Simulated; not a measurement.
# Hf2Os: the cost of one run

Computed with an electronic-structure code (DFT PBE, scalar-relativistic, plane waves, PAW, unless a step's input says otherwise).

**1. Starting point**

Symmetry: Fm-3m, No. 225, cubic system. Conventional cell: a = 5.900 Å, b = 5.900 Å, c = 5.900 Å, α = 90.00°, β = 90.00°, γ = 90.00°. Hf (site symmetry -43m) has 4 Os at 2.55 Å as nearest neighbours. Os (site symmetry m-3m) is surrounded by 8 Hf at 2.55 Å.

Structure file:

```xyz
3
Lattice="0.0000 2.9498 2.9498 2.9498 0.0000 2.9498 2.9498 2.9498 0.0000" Properties=species:S:1:pos:R:3 pbc="T T T"
Hf    1.4749    1.4749    1.4749
Hf    4.4248    4.4248    4.4248
Os    0.0000    0.0000    0.0000
```

This is candidate A: fluorite type (Fm-3m, No. 225).

(A quick probe on a coarse mesh, which set the mesh and smearing, is not shown.)

**3. Coarse relaxation (candidate A)**

Input file input.yaml:

```yaml
crystal:
  lattice:
    - [0.0, 2.9498347019, 2.9498347019]
    - [2.9498347019, 0.0, 2.9498347019]
    - [2.9498347019, 2.9498347019, 0.0]
  atoms:
    - { symbol: Hf, position: [0.25, 0.25, 0.25] }
    - { symbol: Hf, position: [0.75, 0.75, 0.75] }
    - { symbol: Os, position: [0.0, 0.0, 0.0] }
basis:
  ecutwfc: 420
kpoints:
  mp_grid: { grid: [6, 6, 6] }
hamiltonian:
  xc: pbe
scf:
  occupations: { method: gaussian, width: 0.1 }
  lower_state_search: "off"
output:
  forces: true
  stress: true
  eigenvalues: true
relax:
  adjacent_minimum: "off"
  f_tol: 0.04
  max_steps: 70
  cell: { stress_tol: 0.4 }
```

On the command line:

```bash
$ dft run input.yaml --threads 1 --pin off --max-ram 2560MiB --backend cpu --events-out ev --progress --plain --runs-dir out
```

What time and memory should one allow on 1 thread of Intel Xeon 6975P-C (Granite Rapids), shared host?

About 15 s, with a peak of 0.43 GiB.
